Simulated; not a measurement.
# Mg2Cr: a trial structure relaxed

Where does Mg2Cr go from the start given, cadmium chloride type (R-3m, No. 166)?

Program: an electronic-structure code. Level of theory: DFT PBE, scalar-relativistic, plane waves, PAW. These are calculated values, not measurements.

**1. The structure to begin with**

Symmetry: R-3m, No. 166, trigonal system. The conventional cell has a = 3.385 Å, b = 3.385 Å, c = 15.335 Å, α = 90.00°, β = 90.00°, γ = 120.00°. Mg (site symmetry 3m) has 3 Cr at 2.33 Å as nearest neighbours. Cr (site symmetry -3m) has 6 Mg at 2.33 Å as nearest neighbours.

As a file:

```xyz
3
Lattice="1.6924 0.9771 5.1116 -1.6924 0.9771 5.1116 0.0000 -1.9543 5.1116" Properties=species:S:1:pos:R:3 pbc="T T T"
Mg    0.0000    0.0000   11.5011
Mg    0.0000    0.0000    3.8337
Cr    0.0000    0.0000    0.0000
```

**2. Quick check of gap, pressure and forces**

File input.yaml:

```yaml
crystal:
  lattice:
    - [1.6924444302, 0.9771332473, 5.1116151282]
    - [-1.6924444302, 0.9771332473, 5.1116151282]
    - [0.0, -1.9542664947, 5.1116151282]
  atoms:
    - { symbol: Mg, position: [0.75, 0.75, 0.75] }
    - { symbol: Mg, position: [0.25, 0.25, 0.25] }
    - { symbol: Cr, position: [0.0, 0.0, 0.0], spin: 3.0 }
basis:
  ecutwfc: 420
kpoints:
  mp_grid: { grid: [6, 6, 6] }
hamiltonian:
  xc: pbe
scf:
  occupations: { method: gaussian, width: 0.1 }
  lower_state_search: "off"
output:
  forces: true
  stress: true
  eigenvalues: true
  populations: true
magnetization:
  spin_polarized: true
```

Launch:

```sh
$ dft run input.yaml --threads 1 --pin off --max-ram 2560MiB --backend cpu --events-out ev --progress --plain --runs-dir out
```

The log of the run, shortened:

```text
[...]
SCF converged after 15 iterations
Magnetization: 2.3249 μB (18.1624 up, 15.8376 down)
Absolute magnetization: 2.5525 μB (∫|ρ↑−ρ↓|, with the PAW one-centre terms)
Spin contamination: 0.0844 ħ² per cell (⟨S²⟩ above its minimum at these occupations)
Per-site moments (μB) at R_I (Å): [(0.01300466490693311, 0.9631849038501152), (0.013004664906932951, 0.9631849038501152), (2.0255368920383097, 0.9631849038501152)]
Free energy (F): -7220.888961 eV
[...]
E sigma→0 (E₀):  -7220.882854 eV
Entropy (-TS):   -0.012214 eV (-4.071 meV/atom)
Fermi energy:    9.263584 eV
[...]
--- Forces (eV/Å), atoms counted from 1 ---
  atom   1  Mg    -0.00000000    -0.00000000     3.78553285
  atom   2  Mg     0.00000000     0.00000000    -3.78553285
  atom   3  Cr    -0.00000000     0.00000000    -0.00000000
[...]
--- Stress (GPa, compression-positive) ---
       20.402101      -0.000000       0.000000
        0.000000      20.402101      -0.000000
        0.000000      -0.000000      29.333050
  P = ⅓ Tr σ = 23.3791 GPa (233.791 kbar)
--- Band table (eV; the first three rows and the last of 64) ---
  k-point 0 ↑: bands = ["-65.8213", "-65.8160", "-62.4486", "-33.9335", "-33.8993", "-33.8993", "-32.5845", "-32.5845", "-32.5788", "-32.5520", "-32.5520", "-32.5337", "2.0764", "6.3980", "7.9262", "7.9262", "7.9796", "8.4766", "8.4766", "10.6630", "18.5117", "18.5117", "20.5597"]
[...]
--- Löwdin populations: 3 sites ---
  site symbol       q [e]    m [muB]
     0     Mg      9.1620    -0.0315
     1     Mg      9.1620    -0.0315
     2     Cr     14.9974     2.4664
  spilling = 0.019960 (of n_electrons = 34.000000)
```

Wall time 11 s (1 thread of Arm Neoverse N1, shared host); peak memory 0.33 GiB.

Site by site:

```tsv
atom	moment in the atom's sphere (μB)	Löwdin electrons
Mg1	0.01	9.16
Mg2	0.01	9.16
Cr3	2.03	15.00
```

The Löwdin counts miss 0.68 of the 34 electrons, which the atomic orbitals do not span, so they are no charges.

The probe gives pressure 23.4 GPa, largest force 3.79 eV/Å, gap on this mesh none (metal). With stress or forces this large, a rough relaxation on a coarse mesh goes ahead of the careful one.

**3. Coarse relaxation**

input.yaml, as its differences from that of step 2:

```diff
@@ -8,3 +8,3 @@
     - { symbol: Mg, position: [0.25, 0.25, 0.25] }
-    - { symbol: Cr, position: [0.0, 0.0, 0.0], spin: 3.0 }
+    - { symbol: Cr, position: [0.0, 0.0, 0.0], spin: 2.23 }
 basis:
@@ -25 +25,6 @@
   spin_polarized: true
+relax:
+  adjacent_minimum: "off"
+  f_tol: 0.04
+  max_steps: 70
+  cell: { stress_tol: 0.4 }
```

Launch:

```sh
$ dft run input.yaml --threads 1 --pin off --max-ram 2560MiB --backend cpu --events-out ev --progress --plain --runs-dir out
```

The log of the run:

```text
Warning: RAYON_NUM_THREADS=1 ignored (pool sized by the plan → 1); use --threads N
basis.fft_grid_basis auto: the FFT boxes are laid along the combinations [[1, 0, -1], [0, 1, -1], [0, 0, 1]] of the cell's own vectors, 3.385, 3.385 and 5.472 Å long. The dense box has 24×24×40 points. Along the cell's own vectors, as sized, it would have 40×40×40, 2.78 times as many. Of the 12 symmetry operations that the crystal satisfies within crystal.symmetry.tolerance (time reversal apart; of a slab, those that keep its plane) the dense box along the cell's own vectors carries 12, and the one as laid loses 8 of those. basis.fft_grid_basis: typed keeps the cell's own vectors: state it where this run's energies or levels are differenced outside the engine with another run's, or held beside a run that keeps those vectors.
Engine: dft, aarch64-unknown-linux-gnu
Pseudopotentials: kind: paw
Pseudopotential: Mg, paw, valence charge 10, recommended cutoff 420 eV (normal), Mg.paw
Pseudopotential: Cr, paw, valence charge 14, recommended cutoff 420 eV (normal), Cr.paw
Functional definition: PBE
  parameter kappa = 0.804
  parameter beta = 0.06672455060314922
  exchange = pbe_x(kappa = kappa, mu = beta*pi^2/3)
  correlation = pbe_c(beta = beta)
Crystal: 3 atoms, lattice volume = 50.720 Å³
Basis set: ecut = 420 eV, 1013 PW (Γ), FFT grids on a1−a3, a2−a3, a3, exchange–correlation on 48×48×80 points (8 copies of the dense FFT grid, shifted against one another)
Bands: 23, of which v1, the nominal top of the filled ones, is band 17 counted from 1 (16 counted from 0)
Symmetry: 12 space group operations
Space group: R-3m (ITA 166), of the structure as read, at distance tolerance 3.7e-5 Å
Magnetic group: BNS 166.97 (UNI 1327), of the structure as read, at distance tolerance 3.7e-5 Å
k-points: 32 of 216
Non-local potential: Mg, projectors of the file, l = 0: 3, l = 1: 2, l = 2: 1
Non-local potential: Cr, projectors of the file, l = 0: 3, l = 1: 2, l = 2: 3, l = 3: 1
PAW form: soft (Blöchl's): semilocal exchange-correlation on the pseudo side does not see the compensation charge
PAW one-centre angular grid: Mg, 110 points (default); XC on 64 Gauss nodes
PAW one-centre angular grid: Cr, 590 points (default); XC on 64 Gauss nodes
Initial density: superposition of atomic densities (chi_scale 0.1, normalization cell)
Starting moments: Σ|m| = 2.23 μB on 1 of 3 sites
Initial wavefunctions: pseudopotential atomic-orbital guess
Functional: x = pbe(κ = 0.804, μ = 0.2195149727645171), c = pbe(β = 0.06672455060314922)
SCF iter   1: F=—  HF=-7221.452837 eV  |F-HF|=—  |Δ(HF+E_count)|=         —  Δρ=5.52e-2 (↑5.52e-2 ↓2.15e-2)  dr2=2.66e0  dr2_m=2.88e-1  M=2.101 μB ∫|m|=2.184 μB  β_m=0.30  ethr=3.10e-3  ⟨swp⟩=5.1  Hψ=6594  notcnv=0
preconditioner: auto → Kerker (q_TF=auto, 2.552 Å⁻¹)  [metal: Δε(μ)=0.008 eV  Ē_g=5.616 eV  σ=0.100 eV  W_gap=0.05  n_scr=16 (ndim 8)  ℏωp=16.5 eV  f_vac=0.000  D(μ)=2.21/eV (n_scr^D=22)]
spin=Collinear: Kerker preconditioning applied to the charge; magnetization (m = ρ↑ − ρ↓) channel mixes plain (no charge-response kernel on spin).
SCF iter   2: F=—  HF=-7221.162147 eV  |F-HF|=—  |Δ(HF+E_count)|=   2.91e-1  Δρ=1.88e-2 (↑1.70e-2 ↓1.88e-2)  dr2=1.45e0  dr2_m=5.86e-2  M=2.137 μB ∫|m|=2.304 μB  β_m=1.00  ethr=3.10e-3  ⟨swp⟩=2.0  Hψ=2509  notcnv=0  defer=70
SCF iter   3: F=—  HF=-7221.143230 eV  |F-HF|=—  |Δ(HF+E_count)|=   1.89e-2  Δρ=1.22e-2 (↑1.22e-2 ↓1.17e-2)  dr2=8.83e-1  dr2_m=3.06e-3  M=2.173 μB ∫|m|=2.392 μB  β_m=1.00  ethr=3.10e-3  ⟨swp⟩=2.0  Hψ=1689  notcnv=0  defer=70
SCF iter   4: F=—  HF=-7220.894643 eV  |F-HF|=—  |Δ(HF+E_count)|=   2.49e-1  Δρ=1.05e-2 (↑1.05e-2 ↓2.92e-3)  dr2=8.95e-2  dr2_m=1.30e-2  M=2.301 μB ∫|m|=2.515 μB  β_m=1.00  ethr=2.60e-3  ⟨swp⟩=2.2  Hψ=2047  notcnv=0  defer=70
SCF iter   5: F=—  HF=-7220.880965 eV  |F-HF|=—  |Δ(HF+E_count)|=   1.37e-2  Δρ=2.17e-3 (↑2.17e-3 ↓2.14e-3)  dr2=4.86e-3  dr2_m=2.44e-4  M=2.319 μB ∫|m|=2.540 μB  β_m=1.00  ethr=2.63e-4  ⟨swp⟩=1.9  Hψ=2064  notcnv=0  defer=69
SCF iter   6: F=—  HF=-7220.886152 eV  |F-HF|=—  |Δ(HF+E_count)|=   5.19e-3  Δρ=9.11e-4 (↑9.11e-4 ↓8.24e-4)  dr2=1.19e-3  dr2_m=9.99e-5  M=2.329 μB ∫|m|=2.556 μB  β_m=0.30  ethr=1.43e-5  ⟨swp⟩=2.0  Hψ=2674  notcnv=0  defer=68
Mixer restart at iter 6: flushing history
spin-set hold released at iteration 6 (site moments contracting): the magnetisation degrees of freedom join the quasi-Newton model from the next iteration; the mixer history was flushed
SCF iter   7: F=—  HF=-7220.887352 eV  |F-HF|=—  |Δ(HF+E_count)|=   1.20e-3  Δρ=7.38e-4 (↑6.71e-4 ↓7.38e-4)  dr2=1.26e-3  dr2_m=4.36e-5  M=2.329 μB ∫|m|=2.556 μB  β_m=0.63  ethr=3.50e-6  ⟨swp⟩=2.0  Hψ=1708  notcnv=0  defer=68
SCF iter   8: F=—  HF=-7220.889306 eV  |F-HF|=—  |Δ(HF+E_count)|=   1.95e-3  Δρ=1.88e-3 (↑1.88e-3 ↓8.17e-4)  dr2=3.62e-3  dr2_m=1.54e-4  M=2.337 μB ∫|m|=2.565 μB  β_m=0.45  ethr=3.50e-6  ⟨swp⟩=2.4  Hψ=1993  notcnv=0  defer=68
SCF iter   9: F=—  HF=-7220.888903 eV  |F-HF|=—  |Δ(HF+E_count)|=   4.03e-4  Δρ=2.31e-4 (↑2.31e-4 ↓2.19e-4)  dr2=5.22e-5  dr2_m=9.51e-6  M=2.333 μB ∫|m|=2.560 μB  β_m=0.73  ethr=3.50e-6  ⟨swp⟩=2.0  Hψ=1903  notcnv=0  defer=68
SCF iter  10: F=—  HF=-7220.888954 eV  |F-HF|=—  |Δ(HF+E_count)|=   5.07e-5  Δρ=1.03e-4 (↑4.77e-5 ↓1.03e-4)  dr2=5.69e-6  dr2_m=1.75e-6  M=2.331 μB ∫|m|=2.559 μB  β_m=0.86  ethr=1.54e-7  ⟨swp⟩=2.0  Hψ=1793  notcnv=0  defer=68
SCF iter  11: F=—  HF=-7220.888959 eV  |F-HF|=—  |Δ(HF+E_count)|=   5.20e-6  Δρ=1.37e-4 (↑1.37e-4 ↓4.28e-5)  dr2=9.06e-6  dr2_m=2.89e-6  M=2.330 μB ∫|m|=2.557 μB  β_m=0.86  ethr=1.67e-8  ⟨swp⟩=2.0  Hψ=2332  notcnv=0  defer=68
SCF iter  12: F=—  HF=-7220.888961 eV  |F-HF|=—  |Δ(HF+E_count)|=   1.80e-6  Δρ=4.43e-5 (↑1.20e-5 ↓4.43e-5)  dr2=1.20e-6  dr2_m=3.02e-7  M=2.327 μB ∫|m|=2.554 μB  β_m=0.93  ethr=1.67e-8  ⟨swp⟩=2.0  Hψ=2123  notcnv=0  defer=68
SCF iter  13: F=—  HF=-7220.888961 eV  |F-HF|=—  |Δ(HF+E_count)|=   7.07e-7  Δρ=2.52e-5 (↑1.52e-5 ↓2.52e-5)  dr2=1.07e-6  dr2_m=2.04e-8  M=2.326 μB ∫|m|=2.553 μB  β_m=0.97  ethr=3.52e-9  ⟨swp⟩=2.0  Hψ=2054  notcnv=0  defer=68
iter 14 did not close the SCF: its close was put off until two iterations running show no level that it waits for move by more than its bar (scf_convergence_deferred on its scf_iter line)
SCF iter  14: F=-7220.888961 eV  HF=-7220.888961 eV  |F-HF|=1.84e-8  |Δ(HF+E_count)|=   4.23e-8  Δρ=4.63e-6 (↑4.63e-6 ↓2.76e-6)  dr2=2.28e-8  dr2_m=1.20e-9  M=2.325 μB ∫|m|=2.552 μB  β_m=0.91  ethr=2.94e-10  ⟨swp⟩=6.0  Hψ=5616  notcnv=0
iter 15 did not close the SCF: its close was put off until two iterations running show no level that it waits for move by more than its bar (scf_convergence_deferred on its scf_iter line)
SCF iter  15: F=-7220.888961 eV  HF=-7220.888961 eV  |F-HF|=2.40e-9  |Δ(HF+E_count)|=   6.58e-9  Δρ=2.60e-6 (↑2.60e-6 ↓1.12e-6)  dr2=4.58e-9  dr2_m=9.55e-10  M=2.325 μB ∫|m|=2.552 μB  β_m=0.95  ethr=6.70e-11  ⟨swp⟩=1.6  Hψ=4205  notcnv=0
SCF iter  16: F=-7220.888961 eV  HF=-7220.888961 eV  |F-HF|=5.46e-12  |Δ(HF+E_count)|=  9.71e-10  Δρ=3.13e-7 (↑3.13e-7 ↓2.79e-7)  dr2=1.88e-10  dr2_m=9.56e-12  M=2.325 μB ∫|m|=2.552 μB  ethr=1.35e-11  ⟨swp⟩=1.3  Hψ=3949  notcnv=0
SCF 1 converged in 16 iterations: F = -7220.888961 eV  dr2 = 1.88e-10
relax step   1: F+E_penalty+E_count = -7220.88896130 eV  Δ(F+E_penalty+E_count) = +0.000e0 eV  max|allowed force component| = 3.785e0 eV/Å  Δτ_max = 0.0000 Å  P = +23.379 GPa  Ω = 50.720 Å³  (16 SCF iters, dr2 threshold 1.00e-7 eV, accepted)
[... from here on, the SCF cycles and remarks between the steps are left out ...]
relax step   2: F+E_penalty+E_count = -7222.22413762 eV  Δ(F+E_penalty+E_count) = -1.335e0 eV  max|allowed force component| = 1.816e0 eV/Å  Δτ_max = 0.1935 Å  P = +14.414 GPa  Ω = 52.066 Å³  energy of the carried Pulay correction = -1.767e-4 eV  (12 SCF iters, dr2 threshold 3.00e-7 eV, accepted)
relax step   3: F+E_penalty+E_count = -7222.83302572 eV  Δ(F+E_penalty+E_count) = -6.089e-1 eV  max|allowed force component| = 7.222e-1 eV/Å  Δτ_max = 0.0998 Å  P = +8.940 GPa  Ω = 55.060 Å³  energy of the carried Pulay correction = -5.535e-4 eV  (12 SCF iters, dr2 threshold 3.00e-7 eV, accepted)
relax step   4: F+E_penalty+E_count = -7223.12648750 eV  Δ(F+E_penalty+E_count) = -2.935e-1 eV  max|allowed force component| = 2.322e-1 eV/Å  Δτ_max = 0.0430 Å  P = +5.502 GPa  Ω = 58.246 Å³  energy of the carried Pulay correction = -9.320e-4 eV  (8 SCF iters, dr2 threshold 3.00e-7 eV, accepted)
relax step   5: F+E_penalty+E_count = -7223.30709464 eV  Δ(F+E_penalty+E_count) = -1.806e-1 eV  max|allowed force component| = 6.195e-2 eV/Å  Δτ_max = 0.0146 Å  P = +2.579 GPa  Ω = 60.939 Å³  energy of the carried Pulay correction = -1.235e-3 eV  (8 SCF iters, dr2 threshold 3.00e-7 eV, accepted)
relax step   6: F+E_penalty+E_count = -7223.43102087 eV  Δ(F+E_penalty+E_count) = -1.239e-1 eV  max|allowed force component| = 6.933e-2 eV/Å  Δτ_max = 0.0136 Å  P = +0.532 GPa  Ω = 61.842 Å³  energy of the carried Pulay correction = -1.334e-3 eV  (8 SCF iters, dr2 threshold 3.00e-7 eV, accepted)
relax step   7: F+E_penalty+E_count = -7223.52671647 eV  Δ(F+E_penalty+E_count) = -9.570e-2 eV  max|allowed force component| = 1.383e-1 eV/Å  Δτ_max = 0.0036 Å  P = -1.409 GPa  Ω = 61.067 Å³  energy of the carried Pulay correction = -1.249e-3 eV  (9 SCF iters, dr2 threshold 3.00e-7 eV, accepted)
relax step   8: F+E_penalty+E_count = -7223.59607676 eV  Δ(F+E_penalty+E_count) = -6.936e-2 eV  max|allowed force component| = 1.842e-1 eV/Å  Δτ_max = 0.0044 Å  P = -1.474 GPa  Ω = 57.364 Å³  energy of the carried Pulay correction = -8.294e-4 eV  (9 SCF iters, dr2 threshold 3.00e-7 eV, accepted)
relax step   9: F+E_penalty+E_count = -7223.58865804 eV  Δ(F+E_penalty+E_count) = +7.419e-3 eV  max|allowed force component| = 3.037e-1 eV/Å  Δτ_max = 0.0543 Å  P = -0.999 GPa  Ω = 57.205 Å³  energy of the carried Pulay correction = -8.108e-4 eV  (9 SCF iters, dr2 threshold 3.00e-7 eV, rejected (line search))
relax step  10: F+E_penalty+E_count = -7223.60545496 eV  Δ(F+E_penalty+E_count) = -9.378e-3 eV  max|allowed force component| = 3.701e-2 eV/Å  Δτ_max = 0.0156 Å  P = -0.657 GPa  Ω = 56.799 Å³  energy of the carried Pulay correction = -7.628e-4 eV  (10 SCF iters, accepted)
relax step  11: F+E_penalty+E_count = -7223.60682177 eV  Δ(F+E_penalty+E_count) = -1.367e-3 eV  max|allowed force component| = 5.600e-3 eV/Å  Δτ_max = 0.0038 Å  P = +0.016 GPa  Ω = 56.376 Å³  energy of the carried Pulay correction = -7.125e-4 eV  (6 SCF iters, dr2 threshold 3.00e-7 eV, accepted)
relax step  12: F+E_penalty+E_count = -7223.78337371 eV  Δ(F+E_penalty+E_count) = -1.766e-1 eV  max|allowed force component| = 9.254e-3 eV/Å  Δτ_max = 0.0000 Å  P = +3.513 GPa  Ω = 56.376 Å³  stress off target by 9.12e0 GPa  SCF on the basis re-selected at this cell (its energy is not comparable with the rows above)  (9 SCF iters)
relax step  13: F+E_penalty+E_count = -7223.85848225 eV  Δ(F+E_penalty+E_count) = -7.511e-2 eV  max|allowed force component| = 1.651e-2 eV/Å  Δτ_max = 0.0050 Å  P = +2.308 GPa  Ω = 57.458 Å³  energy of the carried Pulay correction = -1.017e-4 eV  (8 SCF iters, dr2 threshold 3.00e-7 eV, accepted)
relax step  14: F+E_penalty+E_count = -7223.91922582 eV  Δ(F+E_penalty+E_count) = -6.074e-2 eV  max|allowed force component| = 4.205e-3 eV/Å  Δτ_max = 0.0027 Å  P = +0.941 GPa  Ω = 58.791 Å³  energy of the carried Pulay correction = -2.773e-4 eV  (8 SCF iters, dr2 threshold 3.00e-7 eV, accepted)
relax step  15: F+E_penalty+E_count = -7223.93835222 eV  Δ(F+E_penalty+E_count) = -1.913e-2 eV  max|allowed force component| = 1.233e-2 eV/Å  Δτ_max = 0.0067 Å  P = +0.239 GPa  Ω = 59.546 Å³  energy of the carried Pulay correction = -4.110e-4 eV  (8 SCF iters, dr2 threshold 3.00e-7 eV, accepted)
relax step  16: F+E_penalty+E_count = -7223.94127056 eV  Δ(F+E_penalty+E_count) = -2.918e-3 eV  max|allowed force component| = 1.249e-2 eV/Å  Δτ_max = 0.0000 Å  P = +0.340 GPa  Ω = 59.546 Å³  stress off target by 3.59e-1 GPa  SCF on the basis re-selected at this cell (its energy is not comparable with the rows above)  (8 SCF iters)
basis re-selected at this cell: Δ(F+E_penalty+E_count) = -2.918e-3 eV, ΔP = +0.101 GPa vs the last step (what re-selecting the basis moved, of the pressure what is left beyond the Pulay correction that the steps carried, after the strain that the cell walked since its last selection, with what the two solves' SCF thresholds leave and, on support functions, any second-order correction that the steps lacked; it is no measure of the basis error at this ecutwfc). The dense FFT grid was sized anew with the basis: this SCF ran on 24×24×54 points, the steps before it on 24×24×48, so part of this shift can come from that change (see relax.cell in the input reference). This SCF's stress stands 3.59e-1 GPa from its target on what of the cell is left free (relax.cell.stress_tol is 4.00e-1 GPa) and its largest allowed force component is 1.25e-2 eV/Å (relax.f_tol is 4.00e-2 eV/Å): within both
SCF converged after 8 iterations
Magnetization: 3.6147 μB (18.8074 up, 15.1926 down)
Absolute magnetization: 3.8244 μB (∫|ρ↑−ρ↓|, with the PAW one-centre terms)
Spin contamination: 0.1748 ħ² per cell (⟨S²⟩ above its minimum at these occupations)
Per-site moments (μB) at R_I (Å): [(-0.02183239559881886, 1.2019120010808324), (-0.02183239559881861, 1.2019120010808326), (3.3895474330259336, 1.2019120010808324)]
Free energy (F): -7223.941271 eV
Harris-Foulkes:  -7223.941271 eV  (|F-HF|=4.55e-12)
Internal energy: -7223.927457 eV  (E = F + TS)
E sigma→0 (E₀):  -7223.934364 eV
Entropy (-TS):   -0.013814 eV (-4.605 meV/atom)
Fermi energy:    8.010491 eV
--- Per-component energies (eV) ---
  E_band       = -956.314126
  E_kinetic    = 490.621192
  E_local      = -5034.348360  (includes V_loc(G=0)·N_el)
  E_nonlocal   = 275.654042
  E_hartree    = 1930.495713
  E_xc         = -194.560262
  E_vxc        = -248.772007  (∫ρ·V_xc dr)
  E_paw        = -1783.521236  (= ΣΔE_a)
  E_vpaw       = -300.460953  (= ΣTr[D̂ρ^β])
  E_aug_tail   = 0.000385  (compensation charges beyond the density's cutoff)
  E_ewald      = -2908.268931
  E_smearing   = -0.013814  (= −TS)
  E_closure    = -0.000000  (closes the sum)
  Σ components = -7223.941271   (vs F -7223.941271, Δ=0.00e0)
--- Forces (eV/Å), atoms counted from 1 ---
  atom   1  Mg     0.00000000    -0.00000000     0.01248745
  atom   2  Mg     0.00000000     0.00000000    -0.01248745
  atom   3  Cr    -0.00000000    -0.00000000    -0.00000000
  max |Σ_I F_I| component: 3.47e-18 eV/Å
--- Stress (GPa, compression-positive) ---
        0.359311      -0.000000       0.000000
       -0.000000       0.359311       0.000000
        0.000000       0.000000       0.302535
  P = ⅓ Tr σ = 0.3404 GPa (3.404 kbar)
--- Band table (eV; the first three rows and the last of 64) ---
  k-point 0 ↑: bands = ["-67.6844", "-67.6833", "-64.5056", "-35.9055", "-35.7946", "-35.7946", "-34.4271", "-34.4260", "-34.4260", "-34.4244", "-34.4244", "-34.4115", "0.8037", "3.5001", "3.5405", "6.2960", "6.8907", "6.8907", "7.5088", "7.5088", "11.4354", "13.3782", "20.4566"]
  k-point 1 ↑: bands = ["-67.6835", "-67.6825", "-64.5026", "-35.9018", "-35.8215", "-35.8013", "-34.4360", "-34.4348", "-34.4286", "-34.4267", "-34.4245", "-34.4113", "1.4233", "3.7752", "4.3261", "6.4824", "6.6715", "7.1823", "7.3358", "7.4337", "12.0214", "13.8522", "15.8292"]
  k-point 2 ↑: bands = ["-67.6814", "-67.6808", "-64.4966", "-35.8945", "-35.8749", "-35.8145", "-34.4560", "-34.4549", "-34.4338", "-34.4314", "-34.4196", "-34.4113", "3.1787", "4.8295", "5.5342", "6.6220", "6.8057", "7.2862", "7.6609", "7.8411", "11.0340", "12.2884", "13.7375"]
  k-point 31 ↓: bands = ["-67.6934", "-67.6923", "-61.1360", "-34.4375", "-34.4368", "-34.4368", "-34.4352", "-34.4352", "-34.4224", "-32.5104", "-32.5104", "-32.4835", "1.5248", "2.0391", "6.7683", "6.9609", "9.7255", "9.7255", "10.5667", "10.7199", "10.7199", "17.0680", "19.8057"]
--- Relaxed structure (14 steps of the walk, 13 accepted, 2 SCFs on fresh bases) ---
  F+E_penalty+E_count = -7223.94127056 eV   max|allowed force component| = 1.249e-2 eV/Å   (the final SCF, on the basis selected at the relaxed cell)
  cell:  # Å, volume = 59.5462 Å³
    - [1.5265754599133234, 0.881368752695184, 7.376101871876594]
    - [-1.5265754599133234, 0.881368752695184, 7.376101871876594]
    - [3.011176419807952e-34, -1.762737505462518, 7.376101871867973]
  atoms:
    - { symbol: Mg, position: [0.7715112794147789, 0.7715112794147789, 0.7715112794147789] }
    - { symbol: Mg, position: [0.22848872058522102, 0.22848872058522102, 0.22848872058522102] }
    - { symbol: Cr, position: [1.8853830744785095e-20, 1.8853830744785778e-20, 1.8853830735153423e-20] }
--- Löwdin populations: 3 sites ---
  site symbol       q [e]    m [muB]
     0     Mg      9.3243    -0.0297
     1     Mg      9.3243    -0.0297
     2     Cr     14.3651     3.7491
  spilling = 0.029008 (of n_electrons = 34.000000)
```

It took 2.1 min on 1 thread of Arm Neoverse N1, shared host; peak memory 0.36 GiB.

Relaxation path:

```csv
step,E - E(step 1) (eV/cell),largest force component (eV/Å),pressure (GPa),volume (Å³)
1,0.0000,3.7855,23.38,50.72
2,-1.3352,1.8159,14.41,52.07
3,-1.9441,0.7222,8.94,55.06
4,-2.2375,0.2322,5.50,58.25
5,-2.4181,0.0620,2.58,60.94
6,-2.5421,0.0693,0.53,61.84
7,-2.6378,0.1383,-1.41,61.07
8,-2.7071,0.1842,-1.47,57.36
9,-2.6997,0.3037,-1.00,57.21
10,-2.7165,0.0370,-0.66,56.80
11,-2.7179,0.0056,0.02,56.38
12,-2.8944,0.0093,3.51,56.38
13,-2.9695,0.0165,2.31,57.46
14,-3.0303,0.0042,0.94,58.79
15,-3.0494,0.0123,0.24,59.55
16,-3.0523,0.0125,0.34,59.55
```

Step 1 is the start. Steps 12, 16 each repeat the geometry before them on a plane-wave basis chosen anew, so the energy can jump there without any move. Step 9 was tried and not accepted.

Lengths and angles in the start's conventional setting:

|  | before | after | change |
| --- | --- | --- | --- |
| a (Å) | 3.385 | 3.053 | -9.8 % |
| b (Å) | 3.385 | 3.053 | -9.8 % |
| c (Å) | 15.335 | 22.128 | +44.3 % |
| volume (Å³/atom) | 16.91 | 19.85 | +17.4 % |
| shortest distance (Å) | 2.335 | 2.914 | +24.8 % |
| space group (0.01 Å) | R-3m | R-3m | same |

The run keeps the 12 symmetry operations of the start, so it could not have lowered the symmetry.

By site:

```tsv
atom	moment in the atom's sphere (μB)	Löwdin electrons
Mg1	-0.02	9.32
Mg2	-0.02	9.32
Cr3	3.39	14.37
```

The Löwdin counts miss 0.99 of the 34 electrons, which the atomic orbitals do not span, so they are no charges.

(Part 1 of 2 ends here.)
